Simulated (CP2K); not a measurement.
**PBE/TZV2P-MOLOPT-PBE-GTH (core potential) run of InSi2H7 (SMILES [SiH3][SiH2][InH2])**

What is the energy change on altering one bond length of InSi2H7 at PBE/TZV2P-MOLOPT-PBE-GTH (core potential)? 

The calculation is run with CP2K 2026.2.

## Step 1: The system as given

The species is InSi2H7 (10 atoms), meant as a singlet with charge 0. As SMILES, `[SiH3][SiH2][InH2]`. The shape is that of a PBE0-D4/def2-TZVP optimisation.

Bond lengths: Si1–Si2 2.339 Å, Si2–In3 2.571 Å, Si1–H4 1.488 Å, Si1–H5 1.489 Å, Si1–H6 1.489 Å, Si2–H7 1.491 Å, Si2–H8 1.492 Å, In3–H9 1.728 Å, In3–H10 1.728 Å. Some angles: Si1–Si2–In3 110.2°, Si1–Si2–H7 108.2°, Si1–Si2–H8 107.8°, In3–Si2–H7 111.9°, In3–Si2–H8 111.1°, Si2–Si1–H4 112.1°, Si2–Si1–H5 109.8°, Si2–Si1–H6 109.8°, Si2–In3–H9 121.0°, Si2–In3–H10 120.2°.

## Step 2: A single-point energy at PBE/TZV2P-MOLOPT-PBE-GTH (core potential)

job.inp

```
&GLOBAL
   PROJECT job
   RUN_TYPE ENERGY
   PRINT_LEVEL MEDIUM
&END GLOBAL

&FORCE_EVAL
   METHOD Quickstep
   &DFT
      BASIS_SET_FILE_NAME BASIS_MOLOPT_UZH
      POTENTIAL_FILE_NAME POTENTIAL_UZH
      &QS
         METHOD GPW
         EPS_DEFAULT 1.0E-10
      &END QS
      &MGRID
         CUTOFF 400
         REL_CUTOFF 50
         NGRIDS 4
      &END MGRID
      &POISSON
         PERIODIC NONE
         POISSON_SOLVER MULTIPOLE
      &END POISSON
      &SCF
         SCF_GUESS ATOMIC
         EPS_SCF 1.0E-06
         MAX_SCF 50
         &OT
            MINIMIZER DIIS
            PRECONDITIONER FULL_ALL
         &END OT
         &OUTER_SCF
            EPS_SCF 1.0E-06
            MAX_SCF 10
         &END OUTER_SCF
      &END SCF
      &XC
         &XC_FUNCTIONAL PBE
         &END XC_FUNCTIONAL
      &END XC
      &PRINT
         &MOMENTS
            PERIODIC F
            REFERENCE COM
            MAX_MOMENT 1
         &END MOMENTS
         &MO_CUBES
            NLUMO 3
            NHOMO -1
            WRITE_CUBE F
         &END MO_CUBES
         &HIRSHFELD OFF
         &END HIRSHFELD
      &END PRINT
   &END DFT
   &SUBSYS
      &CELL
         ABC 12.8 10.9 11.7
         PERIODIC NONE
      &END CELL
      &COORD
         Si    -1.450900     0.732300    -0.821600
         Si     0.023100    -0.982700    -0.222400
         In     1.884800    -0.062700     1.293100
         H     -2.541100     0.248700    -1.711500
         H     -0.707700     1.812100    -1.527500
         H     -2.065700     1.320500     0.400500
         H     -0.761300    -2.056900     0.451800
         H      0.588700    -1.557900    -1.477300
         H      1.761400    -0.160900     3.013900
         H      3.268800     0.707500     0.601100
      &END COORD
      &TOPOLOGY
         &CENTER_COORDINATES
         &END CENTER_COORDINATES
      &END TOPOLOGY
      &KIND Si
         BASIS_SET TZV2P-MOLOPT-PBE-GTH-q4
         POTENTIAL GTH-PBE-q4
      &END KIND
      &KIND In
         BASIS_SET TZV2P-MOLOPT-PBE-GTH-q13
         POTENTIAL GTH-PBE-q13
      &END KIND
      &KIND H
         BASIS_SET TZV2P-MOLOPT-PBE-GTH-q1
         POTENTIAL GTH-PBE-q1
      &END KIND
   &END SUBSYS
&END FORCE_EVAL
```

Launch:

```
$ OMP_NUM_THREADS=1 cp2k.psmp job.inp > job.out
```

Output:

```text
CP2K| version string:                                       CP2K version 2026.2
[...]
 GLOBAL| Method name                                                        CP2K
[...]
 GLOBAL| Run type                                                         ENERGY
[...]
 DFT| Spin restricted Kohn-Sham (RKS) calculation                            RKS
 DFT| Multiplicity                                                             1
[...]
 DFT| Charge                                                                   0
[...]
 FUNCTIONAL| PBE:
 QS| Method:                                                                 GPW
[...]
 QS| Density cutoff [a.u.]:                                                200.0
[...]
 QS| Relative density cutoff [a.u.]:                                        25.0
[...]
                             - Atoms:                                         10
[...]
                             - Spherical basis functions:                    197
[...]
 Number of electrons:                                                         28
[...]
     1 OT DIIS     0.15E+00    1.9     0.10301775       -66.4050682655 -6.64E+01
[...]
    18 OT DIIS     0.15E+00    2.0     0.00000057       -68.2091704234 -2.30E-10
  *** SCF run converged in    18 steps ***
[...]
  Overlap energy of the core charge distribution:               0.00000010681426
  Self energy of the core charge distribution:               -120.32317657716375
  Core Hamiltonian energy:                                     35.75077972227947
  Hartree energy:                                              28.54477857930627
  Exchange-correlation energy:                                -12.18155225463523
  Total energy:                                               -68.20917042339897
[...]
                     Mulliken Population Analysis
 #  Atom  Element  Kind  Atomic population                           Net charge
       1     Si       1          3.691930                              0.308070
       2     Si       1          3.840259                              0.159741
       3     In       2         12.760102                              0.239898
       4     H        3          1.088683                             -0.088683
       5     H        3          1.092602                             -0.092602
       6     H        3          1.094040                             -0.094040
       7     H        3          1.094443                             -0.094443
       8     H        3          1.094840                             -0.094840
       9     H        3          1.121342                             -0.121342
      10     H        3          1.121761                             -0.121761
 # Total charge                             28.000000                  0.000000
[...]
  Dipole moment [Debye]
    X=  0.1065781E+00 Y= -0.1582169E+00 Z=  0.4133571E-01  Total=      0.1951925
[...]
 WARNING : did not converge in ot_eigensolver
 number of iterations          299  exceeded maximum
 current gradient / target gradient   2.7839763061223531E-005  /    1.0000000000000001E-005
[...]
 HOMO - LUMO gap [eV] :    3.345302
 ENERGY| Total FORCE_EVAL ( QS ) energy [hartree]            -68.209170423398973
[...]
```

Wall time 39 s (1 thread of Arm Neoverse V2, shared host); peak memory 1.2 GiB.

## Step 3: The distorted shape

job.inp

```
&FORCE_EVAL
    METHOD QUICKSTEP
    &DFT
        BASIS_SET_FILE_NAME BASIS_MOLOPT_UZH
        POTENTIAL_FILE_NAME POTENTIAL_UZH
        ! Quickstep
        &QS
            METHOD GPW
            EPS_DEFAULT 1.0E-10
        &END QS
        ! plane-wave cutoff in Ry
        &MGRID
            CUTOFF 400
            REL_CUTOFF 50
            NGRIDS 4
        &END MGRID
        &POISSON
            PERIODIC NONE
            POISSON_SOLVER MULTIPOLE
        &END POISSON
        ! SCF settings
        &SCF
            SCF_GUESS ATOMIC
            EPS_SCF 1.0E-06
            MAX_SCF 30
            &OT
                MINIMIZER DIIS
                PRECONDITIONER FULL_SINGLE_INVERSE
            &END OT
            &OUTER_SCF
                EPS_SCF 1.0E-06
                MAX_SCF 5
            &END OUTER_SCF
        &END SCF
        &XC
            &XC_FUNCTIONAL PBE
            &END XC_FUNCTIONAL
        &END XC
        ! extra output
        &PRINT
            &MOMENTS
                PERIODIC F
                REFERENCE COM
                MAX_MOMENT 1
            &END MOMENTS
            &MO_CUBES
                NLUMO 3
                NHOMO -1
                WRITE_CUBE F
            &END MO_CUBES
            &HIRSHFELD OFF
            &END HIRSHFELD
        &END PRINT
    &END DFT
    ! structure
    &SUBSYS
        ! vacuum box
        &CELL
            ABC 12.8 10.9 12.2
            PERIODIC NONE
        &END CELL
        &COORD
            Si    -1.413881     0.761759    -1.337825
            Si     0.060119    -0.953241    -0.738625
            In     1.921819    -0.033241     0.776875
            H     -2.504081     0.278159    -2.227725
            H     -0.670681     1.841559    -2.043725
            H     -2.028681     1.349959    -0.115725
            H     -0.724281    -2.027441    -0.064425
            H      0.625719    -1.528441    -1.993525
            H      1.761400    -0.160900     3.013900
            H      3.305819     0.736959     0.084875
        &END COORD
        &TOPOLOGY
            &CENTER_COORDINATES
            &END CENTER_COORDINATES
        &END TOPOLOGY
        &KIND Si
            BASIS_SET TZV2P-MOLOPT-PBE-GTH-q4
            POTENTIAL GTH-PBE-q4
        &END KIND
        &KIND In
            BASIS_SET TZV2P-MOLOPT-PBE-GTH-q13
            POTENTIAL GTH-PBE-q13
        &END KIND
        &KIND H
            BASIS_SET TZV2P-MOLOPT-PBE-GTH-q1
            POTENTIAL GTH-PBE-q1
        &END KIND
    &END SUBSYS
&END FORCE_EVAL

&GLOBAL
    PROJECT job
    RUN_TYPE ENERGY
    PRINT_LEVEL MEDIUM
&END GLOBAL
```

Launch:

```
$ OMP_NUM_THREADS=1 cp2k.psmp job.inp > job.out
```

Output (excerpt; [...] marks lines left out):

```text
CP2K| version string:                                       CP2K version 2026.2
[...]
 GLOBAL| Method name                                                        CP2K
[...]
 GLOBAL| Run type                                                         ENERGY
[...]
 DFT| Spin restricted Kohn-Sham (RKS) calculation                            RKS
 DFT| Multiplicity                                                             1
[...]
 DFT| Charge                                                                   0
[...]
 FUNCTIONAL| PBE:
 QS| Method:                                                                 GPW
[...]
 QS| Density cutoff [a.u.]:                                                200.0
[...]
 QS| Relative density cutoff [a.u.]:                                        25.0
[...]
                             - Atoms:                                         10
[...]
                             - Spherical basis functions:                    197
[...]
 Number of electrons:                                                         28
[...]
     1 OT DIIS     0.80E-01    2.0     0.11185586       -66.2675769342 -6.63E+01
[...]
    23 OT DIIS     0.80E-01    2.0     0.00000093       -68.1817285740 -1.21E-09
  *** SCF run converged in    23 steps ***
[...]
  Overlap energy of the core charge distribution:               0.00000007391545
  Self energy of the core charge distribution:               -120.32317657716375
  Core Hamiltonian energy:                                     35.65971703169876
  Hartree energy:                                              28.60315901362368
  Exchange-correlation energy:                                -12.12142811611799
  Total energy:                                               -68.18172857404383
[...]
                     Mulliken Population Analysis
 #  Atom  Element  Kind  Atomic population                           Net charge
       1     Si       1          3.685407                              0.314593
       2     Si       1          3.832210                              0.167790
       3     In       2         12.792351                              0.207649
       4     H        3          1.086915                             -0.086915
[...]
  Dipole moment [Debye]
    X= -0.9202032E-01 Y= -0.1166566E+00 Z= -0.1295350E+01  Total=      1.3038439
[...]
 HOMO - LUMO gap [eV] :    3.125662
 ENERGY| Total FORCE_EVAL ( QS ) energy [hartree]            -68.181728574043831
[...]
```

Wall time 49 s (1 thread of Arm Neoverse V2, shared host); peak memory 1.2 GiB.

## Step 4: Results

Level: PBE/TZV2P-MOLOPT-PBE-GTH (core potential).

| quantity | value |
| --- | --- |
| first shape: total energy | -68.20917 Eh |
| first shape: dipole moment | 0.20 D |
| first shape: HOMO energy | -6.28 eV |
| first shape: LUMO energy | -2.94 eV |
| first shape: HOMO–LUMO gap | 3.35 eV |
| distorted shape: total energy | -68.18173 Eh |
| distorted shape: dipole moment | 1.30 D |
| distorted shape: HOMO energy | -6.16 eV |
| distorted shape: LUMO energy | -3.04 eV |
| distorted shape: HOMO–LUMO gap | 3.13 eV |
| energy change with the In3–H9 bond stretched from 1.728 to 2.246 Å | 0.747 eV |

In words: With the In3–H9 bond stretched from 1.728 to 2.246 Å the energy rises by 0.75 eV (17.2 kcal/mol). The first shape isn't relaxed at this level, so the change isn't measured from a minimum.
